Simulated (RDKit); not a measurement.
# C3H7NSi (SMILES N[SiH2]C1=CC1) at 3 levels

Aim: a comparison of 3 runs (MMFF94, UFF, extended Hückel) of C3H7NSi. The job is set up through a Python script.

Program for the calculation: RDKit 2026.09.1.

1 further run of the same task is left out (set aside as unsound or not needed).

## 1. The system as given

The species is C3H7NSi (12 atoms), meant as a singlet with charge 0. As SMILES, `N[SiH2]C1=CC1`. The coordinates come from a GFN2-xTB relaxation. This is one conformer, not always the lowest.

Bond lengths: N1–Si2 1.724 Å, Si2–C3 1.866 Å, C3–C4 1.306 Å, C3–C5 1.520 Å, C4–C5 1.487 Å, N1–H6 1.007 Å, N1–H7 1.008 Å, Si2–H8 1.462 Å, Si2–H9 1.463 Å, C4–H10 1.062 Å, C5–H11 1.086 Å, C5–H12 1.086 Å. Some angles: N1–Si2–C3 114.6°, Si2–C3–C4 153.7°, Si2–C3–C5 143.4°, C4–C3–C5 63.0°, C3–C4–C5 65.6°, C3–C5–C4 51.5°, N1–Si2–H8 105.7°, N1–Si2–H9 105.3°, C3–Si2–H8 108.4°, C3–Si2–H9 108.0°.

## 2. A single-point energy at MMFF94 (run 1)

Input file mol.sdf:

```

     RDKit          3D

 12 12  0  0  0  0  0  0  0  0999 V2000
   -0.3751   -0.7855    2.1207 N   0  0  0  0  0  0  0  0  0  0  0  0
   -0.7891    0.4735    1.0176 Si  0  0  0  0  0  4  0  0  0  0  0  0
    0.1515    0.4349   -0.5941 C   0  0  0  0  0  0  0  0  0  0  0  0
    0.9460    0.9423   -1.4981 C   0  0  0  0  0  0  0  0  0  0  0  0
    0.4651   -0.4314   -1.8030 C   0  0  0  0  0  0  0  0  0  0  0  0
   -0.6507   -1.7310    1.9104 H   0  0  0  0  0  0  0  0  0  0  0  0
    0.5414   -0.7855    2.5394 H   0  0  0  0  0  0  0  0  0  0  0  0
   -0.4726    1.7234    1.7077 H   0  0  0  0  0  0  0  0  0  0  0  0
   -2.2079    0.2753    0.7193 H   0  0  0  0  0  0  0  0  0  0  0  0
    1.5461    1.7412   -1.8589 H   0  0  0  0  0  0  0  0  0  0  0  0
    1.1391   -1.2759   -1.6965 H   0  0  0  0  0  0  0  0  0  0  0  0
   -0.2938   -0.5812   -2.5646 H   0  0  0  0  0  0  0  0  0  0  0  0
  2  1  1  0
  3  2  1  0
  4  3  2  0
  5  4  1  0
  5  3  1  0
  6  1  1  0
  7  1  1  0
  8  2  1  0
  9  2  1  0
 10  4  1  0
 11  5  1  0
 12  5  1  0
M  END
$$$$
```

Input file run.py:

```python
# MMFF94 energy with RDKit
import json
import numpy as np
from rdkit import Chem
from rdkit.Chem import AllChem

m = Chem.MolFromMolFile("mol.sdf", removeHs=False)
symbols = [a.GetSymbol() for a in m.GetAtoms()]
start = m.GetConformer().GetPositions().copy()

props = AllChem.MMFFGetMoleculeProperties(m, mmffVariant="MMFF94")
ff = AllChem.MMFFGetMoleculeForceField(m, props)
e = ff.CalcEnergy()
g = np.array(ff.CalcGrad()).reshape(-1, 3)
print(f"MMFF94 energy {e:.5f} kcal/mol, gradient norm {np.linalg.norm(g):.4f} kcal/mol/angstrom")
print("atom  type  charge   gradient")
for i, a in enumerate(symbols):
    print(f"{a:<2}{i + 1:<3} {props.GetMMFFAtomType(i):4d} {props.GetMMFFPartialCharge(i):8.4f}  " + " ".join(f"{c:9.4f}" for c in g[i]))
names = ["Bond", "Angle", "StretchBend", "Oop", "Torsion", "VdW", "Ele"]
terms = []
for name in names:
    for other in names:
        getattr(props, f"SetMMFF{other}Term")(other == name)
    terms.append(AllChem.MMFFGetMoleculeForceField(m, props).CalcEnergy())
    print(f"{name:<12} {terms[-1]:11.5f} kcal/mol")
json.dump(dict(symbols=symbols, start=start.tolist(), energy=e, gradient=g.tolist(), charges_other=[props.GetMMFFPartialCharge(i) for i in range(len(symbols))], atom_types=[str(props.GetMMFFAtomType(i)) for i in range(len(symbols))], energy_term_names=names, energy_terms=terms), open("results.json", "w"))
```

The run is started by

```console
python run.py
```

Standard output:

```text
MMFF94 energy 21.68202 kcal/mol, gradient norm 121.0818 kcal/mol/angstrom
atom  type  charge   gradient
N 1      8  -1.0670    11.7202  -21.0456    7.9514
Si2     19   0.9760   -51.5548   27.9333   56.0971
C 3      2  -0.2690    13.9619   30.1849  -20.8782
C 4      2  -0.1900    22.6382   35.8874   -1.7350
C 5     22  -0.1200     3.3361  -42.4289  -39.8155
H 6     23   0.3600     2.9093    2.2359   11.5265
H 7     23   0.3600    -7.9800   -6.8229    5.6140
H 8      5  -0.2000     1.3057   -5.0194   -3.0548
H 9      5  -0.2000     5.5986   -1.3915   -0.5393
H 10     5   0.1500    -0.9179    0.1235   -1.3385
H 11     5   0.1000    -4.0564   -8.1795   -9.1302
H 12     5   0.1000     3.0392  -11.4773   -4.6977
Bond             3.86675 kcal/mol
Angle           33.83285 kcal/mol
StretchBend      5.32286 kcal/mol
Oop              0.00085 kcal/mol
Torsion          0.09265 kcal/mol
VdW             -0.48746 kcal/mol
Ele            -20.94647 kcal/mol
```

It took 0.2 s on 1 thread of Intel Xeon Platinum 8488C (Sapphire Rapids), shared host.

## 3. A single-point energy at UFF (run 2)

Input file mol.xyz:

```xyz
12

N     -0.375130    -0.785530     2.120720
Si    -0.789070     0.473540     1.017590
C      0.151480     0.434860    -0.594100
C      0.946010     0.942320    -1.498060
C      0.465080    -0.431400    -1.803000
H     -0.650680    -1.731020     1.910430
H      0.541450    -0.785490     2.539390
H     -0.472650     1.723370     1.707670
H     -2.207940     0.275270     0.719320
H      1.546140     1.741230    -1.858900
H      1.139090    -1.275940    -1.696470
H     -0.293780    -0.581200    -2.564600
```

Input file run.py:

```python
# UFF energy with RDKit
import json
import numpy as np
from rdkit import Chem
from rdkit.Chem import AllChem
from rdkit.Chem import rdDetermineBonds

mol = Chem.MolFromXYZFile("mol.xyz")
rdDetermineBonds.DetermineBonds(mol, charge=0)
print("perceived SMILES:", Chem.MolToSmiles(Chem.RemoveHs(mol)))
symbols = [a.GetSymbol() for a in mol.GetAtoms()]
start = mol.GetConformer().GetPositions().copy()

ff = AllChem.UFFGetMoleculeForceField(mol)
e = ff.CalcEnergy()
g = np.array(ff.CalcGrad()).reshape(-1, 3)
print(f"UFF energy {e:.5f} kcal/mol, gradient norm {np.linalg.norm(g):.4f} kcal/mol/angstrom")
json.dump(dict(symbols=symbols, start=start.tolist(), energy=e, gradient=g.tolist()), open("results.json", "w"))
```

The run is started by

```console
python run.py
```

Standard output:

```text
perceived SMILES: N[SiH2]C1=CC1
UFF energy 145.68780 kcal/mol, gradient norm 423.7974 kcal/mol/angstrom
```

Run time: 0.18 s. Hardware: 1 thread of Intel Xeon Platinum 8488C (Sapphire Rapids), shared host.

## 4. Energy and one-electron properties at extended Hückel (run 3)

mol.xyz is that of step 3.

Input file ff.py:

```python
# eht eht with RDKit
import json
import numpy as np
from rdkit import Chem
from rdkit.Chem import AllChem
from rdkit.Chem import rdDetermineBonds
from rdkit.Chem import rdEHTTools

m = Chem.MolFromXYZFile("mol.xyz")
symbols = [a.GetSymbol() for a in m.GetAtoms()]
start = m.GetConformer().GetPositions().copy()

ok, res = rdEHTTools.RunMol(m, keepOverlapAndHamiltonianMatrices=True)
if not ok:
    raise RuntimeError("the extended Hueckel run failed")
eps = np.array(res.GetOrbitalEnergies())
nel = res.numElectrons
homo = (nel + 1) // 2 - 1
print(f"{res.numOrbitals} orbitals, {nel} valence electrons, sum of one-electron energies {res.totalEnergy:.4f} eV")
for i in range(max(0, homo - 3), min(len(eps), homo + 6)):
    print(f"{i + 1:4d} {eps[i]:10.4f} eV", "(HOMO)" if i == homo else "(LUMO)" if i == homo + 1 else "")
q = np.array(res.GetAtomicCharges())
print("Mulliken charges:", " ".join(f"{a}{i + 1}={c:+.3f}" for i, (a, c) in enumerate(zip(symbols, q))))
op = res.GetReducedOverlapPopulationMatrix()
pairs = [(k, i, op[i * (i + 1) // 2 + k]) for i in range(len(symbols)) for k in range(i) if abs(op[i * (i + 1) // 2 + k]) > 0.1]
print("reduced overlap populations above 0.1")
for k, i, p in pairs:
    print(f"  {symbols[k]}{k + 1}-{symbols[i]}{i + 1} {p:7.3f}")
json.dump(dict(symbols=symbols, start=start.tolist(), energy=res.totalEnergy * 23.060548, homo=eps[homo], lumo=eps[homo + 1] if homo + 1 < len(eps) else None, orbital_energies=eps.round(4).tolist(), charges_mulliken=q.tolist(), bond_orders=[[k + 1, i + 1, round(p, 4)] for k, i, p in pairs], nel=nel), open("results.json", "w"))
```

The run is started by

```console
python ff.py
```

Standard output:

```text
27 orbitals, 28 valence electrons, sum of one-electron energies -495.1076 eV
  11   -13.7226 eV
  12   -13.3481 eV
  13   -12.6312 eV
  14   -12.4353 eV (HOMO)
  15    -8.0621 eV (LUMO)
  16    -2.9707 eV
  17     2.4918 eV
  18     3.5279 eV
  19     6.6536 eV
Mulliken charges: N1=-0.944 Si2=+1.230 C3=-0.252 C4=-0.049 C5=-0.086 H6=+0.240 H7=+0.240 H8=-0.235 H9=-0.233 H10=+0.076 H11=+0.007 H12=+0.007
reduced overlap populations above 0.1
  N1-Si2   0.590
  Si2-C3   0.746
  C3-C4   1.282
  C3-C5   0.579
  C4-C5   0.637
  N1-H6   0.726
  N1-H7   0.725
  Si2-H8   0.744
  Si2-H9   0.741
  C4-H10   0.791
  C5-H11   0.798
  C5-H12   0.799
```

It took 0.2 s on 1 thread of Intel Xeon Platinum 8488C (Sapphire Rapids), shared host.

Atomic charges (e):

```csv
atom,Mulliken
N1,-0.944
Si2,+1.230
C3,-0.252
C4,-0.049
C5,-0.086
H6,+0.240
H7,+0.240
H8,-0.235
H9,-0.233
H10,+0.076
H11,+0.007
H12,+0.007
```

## 5. The series

```csv
run,level,task,energy (Eh),largest force (eV/Å),wall time
1,MMFF94,energy,0.034553,3.519,0.2 s
2,UFF,energy,0.232168,11.690,0.18 s
3,extended Hückel,properties,-18.194868,–,0.2 s
```

## 6. Results

| quantity | value |
| --- | --- |
| run 3: sum of orbital energies | -18.19487 Eh |
| run 3: HOMO energy | -12.44 eV |
| run 3: LUMO energy | -8.06 eV |
| run 3: HOMO–LUMO gap | 4.37 eV |

In words: Force-field and semi-empirical energies have zeros of their own, so their totals don't compare. All runs together took 0.58 s, the longest 0.2 s.
